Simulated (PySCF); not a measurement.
# C8H12: runs on many settings

Which settings matter for C8H12 (`CC[C@@H]1C=C[C@H]2C[C@@H]12`), and how do bad ones show?

Programs: PySCF 2.14.0, with density-fitted response routines of our own. Each step states its level of theory. These are calculated values for one molecule, in the gas phase or a continuum, unless marked as measured. Atoms count from 0, in the outputs and in this text.

### Step 1. The starting structure

20 atoms, charge 0, multiplicity 1; geometry from: GFN2-xTB.

Bonds of the start (Å): C0–C1 1.52, C1–C2 1.53, C2–C3 1.51, C3–C4 1.33, C4–C5 1.48, C5–C6 1.51, C6–C7 1.50, C7–C2 1.52, C7–C5 1.51, C0–H8 1.09, C0–H9 1.09, C0–H10 1.09, C1–H11 1.09, C1–H12 1.09, C2–H13 1.10, C3–H14 1.08, C4–H15 1.08, C5–H16 1.08, C6–H17 1.08, C6–H18 1.08, C7–H19 1.08.

### Step 2. Shielding tensors: wB97X-D/pcseg-1

Job settings and geometry (Å):

```
{"job": {"kind": "nmr", "xc": "wB97X-D", "basis": "pcseg-1", "pop": false, "grid": 1}, "charge": 0, "multiplicity": 1}
C      2.335793    -0.396695    -1.181235
C      1.602596     0.458017    -0.154416
C      0.081605     0.452692    -0.358573
C     -0.594786     1.484829     0.507348
C     -1.435492     0.950801     1.383239
C     -1.527091    -0.514913     1.213579
C     -2.052532    -0.955317    -0.129304
C     -0.577091    -0.845203     0.087475
H      2.147179    -0.028224    -2.187595
H      2.009318    -1.432647    -1.132002
H      3.408114    -0.368401    -1.000375
H      1.961516     1.487418    -0.225594
H      1.824356     0.099743     0.852961
H     -0.123008     0.654453    -1.416952
H     -0.377964     2.533330     0.393973
H     -2.007870     1.481197     2.124498
H     -1.681408    -1.145940     2.076447
H     -2.537554    -0.216768    -0.750341
H     -2.481444    -1.943705    -0.202113
H      0.020617    -1.743989     0.095943
```

Method: GIAO wB97X-D/pcseg-1 NMR shielding, non-relativistic, gas phase.

Run with:

```console
> OMP_NUM_THREADS=1 python probes_run.py task.json out
```

One launch serves the whole session: the jobs run in the order shown.

Log:

```text
final grid: 71104 points
cycle   1  E = -311.8335381562  dE =  1.657e+00  |g| = 2.707e-01  |ddm| = 4.368e+00
cycle   2  E = -311.8515316176  dE = -1.799e-02  |g| = 1.552e-01  |ddm| = 4.689e-01
cycle   3  E = -311.8575650692  dE = -6.033e-03  |g| = 3.499e-02  |ddm| = 1.774e-01
cycle   4  E = -311.8579111346  dE = -3.461e-04  |g| = 8.673e-03  |ddm| = 5.715e-02
cycle   5  E = -311.8579292813  dE = -1.815e-05  |g| = 2.765e-03  |ddm| = 1.224e-02
cycle   6  E = -311.8579314409  dE = -2.160e-06  |g| = 6.608e-04  |ddm| = 4.549e-03
cycle   7  E = -311.8579315777  dE = -1.368e-07  |g| = 3.298e-04  |ddm| = 1.503e-03
cycle   8  E = -311.8579316128  dE = -3.505e-08  |g| = 6.108e-05  |ddm| = 5.528e-04
cycle   9  E = -311.8579316148  dE = -1.987e-09  |g| = 1.885e-05  |ddm| = 1.602e-04
cycle  10  E = -311.8579316149  dE = -1.966e-10  |g| = 7.249e-06  |ddm| = 5.022e-05
converged SCF energy = -311.8579316149

GIAO shielding tensors (ppm)
atom      isotropic    diamagn.    paramagn.     s11        s22        s33       span
  0 C      181.587     245.860     -64.274    166.859    181.891    196.009     29.150
  1 C      163.015     246.603     -83.588    150.654    156.723    181.670     31.016
  2 C      139.596     244.464    -104.867    125.115    142.370    151.305     26.191
  3 C       56.552     255.333    -198.782    -48.324     70.073    147.906    196.231
  4 C       55.922     254.098    -198.175    -46.738     59.818    154.687    201.425
  5 C      169.321     254.726     -85.406    125.107    163.096    219.760     94.652
  6 C      174.647     253.497     -78.849    145.669    167.064    211.209     65.541
  7 C      171.385     245.413     -74.028    134.366    161.997    217.792     83.426
  8 H       31.078      29.416       1.661     26.956     28.895     37.383     10.427
  9 H       30.601      30.357       0.243     25.502     30.903     35.397      9.894
 10 H       30.804      27.629       3.175     26.075     27.778     38.558     12.483
 11 H       30.410      31.472      -1.062     24.830     30.189     36.212     11.382
 12 H       30.877      31.762      -0.884     26.606     30.858     35.169      8.563
 13 H       29.853      32.693      -2.840     26.040     29.222     34.296      8.256
 14 H       26.503      32.022      -5.520     23.725     27.243     28.540      4.815
 15 H       25.797      30.992      -5.195     24.311     25.945     27.135      2.824
 16 H       30.219      32.422      -2.202     24.310     26.668     39.681     15.371
 17 H       32.154      31.560       0.594     25.998     30.479     39.985     13.987
 18 H       31.050      31.328      -0.278     25.744     26.768     40.638     14.894
 19 H       30.444      32.417      -1.973     23.287     29.714     38.332     15.046
```

Wall time 49 s (1 thread, shared host).

The references, computed at this level on geometries of the same kind, shield at (ppm): 1H TMS 31.98, 13C TMS 197.4. Their shielding less the atom's gives the shift. The references are single molecules in the gas phase. Atoms listed in one row are averaged.

| atoms | environment | σ (ppm) | δ (ppm) |
| --- | --- | --- | --- |
| C4 | alkene CH | 55.9 | 141.5 |
| C3 | alkene CH | 56.6 | 140.9 |
| C2 | allylic sp3 CH | 139.6 | 57.8 |
| C1 | sp3 CH2 | 163.0 | 34.4 |
| C5 | three-membered-ring carbon | 169.3 | 28.1 |
| C7 | three-membered-ring carbon | 171.4 | 26.0 |
| C6 | three-membered-ring carbon | 174.6 | 22.8 |
| C0 | methyl carbon | 181.6 | 15.8 |
| H15 | hydrogen on an alkene CH | 25.80 | 6.18 |
| H14 | hydrogen on an alkene CH | 26.50 | 5.48 |
| H13 | hydrogen on an allylic sp3 CH | 29.85 | 2.13 |
| H16 | hydrogen on a three-membered-ring carbon | 30.22 | 1.76 |
| H11 | hydrogen on an sp3 CH2 | 30.41 | 1.57 |
| H19 | hydrogen on a three-membered-ring carbon | 30.44 | 1.54 |
| H8, H9, H10 | hydrogen on a methyl carbon | 30.83 | 1.15 |
| H12 | hydrogen on an sp3 CH2 | 30.88 | 1.10 |
| H18 | hydrogen on a three-membered-ring carbon | 31.05 | 0.93 |
| H17 | hydrogen on a three-membered-ring carbon | 32.15 | -0.17 |

Ring of atoms C2, C3, C4, C5, C7: NICS(0) -6.2, NICS(1) -4.8, NICS(1)zz -3.6 ppm (means of both faces; NICS(1) differs between them: -6.4 and -3.1).

Ring of atoms C5, C6, C7: NICS(0) -42.8, NICS(1) -8.5, NICS(1)zz -22.0 ppm (means of both faces).

In rings of three or four atoms NICS is ruled by the nearby σ bonds, so it says little on aromaticity.

The fields below are evaluated on a grid from the run's orbitals.

Frontier orbitals at wB97X-D/pcseg-1, with the share of their density that lies nearest to each atom:

| orbital | energy (eV) | lies on |
| --- | --- | --- |
| HOMO | -8.46 | C3, C4 about 26 % each; C5, C6 about 10 % each |
| LUMO | 2.31 | C3, C4 about 29 % each; H14, H15 about 8 % each |

ELF in a plane through or near 8 of the atoms.

Ten even steps from ' ' (0.00) to '@' (1.00):
```
                                                        
                                                        
                                                        
                                                        
                ::==..    ..--::    ..**%%**            
              --@@@@%%..  ..++==::..++@@@@@@++          
              ++@@@@@@**  ..****%%++##@@@@@@##          
              ::@@@@@@**..::**##@@----@@@@%%--          
        ::==..  ==++--::##==++--++----**--              
      ::%%@@@@**##%%--++##++++..::##%%**::              
      ==@@@@@@++--%%**==--++##**##--::**==..            
      ..##@@%%++==##--    ++..==****%%##==::            
          ..--%%@@@@%%  --@@@@++==--====::              
            ::@@@@@@%%  ==@@@@++::--****--              
            ..##@@@@--  ..##++..  ==@@@@##..            
                ::..      ..      --%%@@**              
                                    ....                
                                                        
                                                        
                                                        
```
The map spans 12.2 Å across and 10.1 Å up, centred on the molecule. Atoms in the plane (x, y in Å): C0 (-2.6, -0.5), C1 (-1.5, 0.6), C4 (1.9, 1.2), C7 (0.6, -0.8), H9 (-2.3, -1.5), H10 (-3.5, -0.2), H11 (-1.9, 1.6), H15 (2.7, 1.8).

On the surface of density 0.002 e/bohr³ the electrostatic potential runs from -0.74 V near C4 to 0.66 V near H15.

### Step 3. J couplings: WP04/cc-pCVDZ

Same as in step 2 but for these lines:

```diff
@@ -1,2 +1,2 @@
-{"job": {"kind": "nmr", "xc": "wB97X-D", "basis": "pcseg-1", "pop": false, "grid": 1}, "charge": 0, "multiplicity": 1}
+{"job": {"kind": "j", "xc": "WP04", "basis": "cc-pCVDZ", "scf": {"conv": 0.01, "max_cycle": 58}}, "charge": 0, "multiplicity": 1}
 C      2.335793    -0.396695    -1.181235
```

Level: WP04/cc-pCVDZ.

Log:

```text
KeyError: 'Element h (Z=1) not found in basis cc-pCVDZ version 0'
```

Diagnosis: The basis cc-pCVDZ has no functions for an element of the molecule, so the input was refused before any integral. The remedy is to choose a basis that covers all elements.

(Continued in part 2 of 2.)
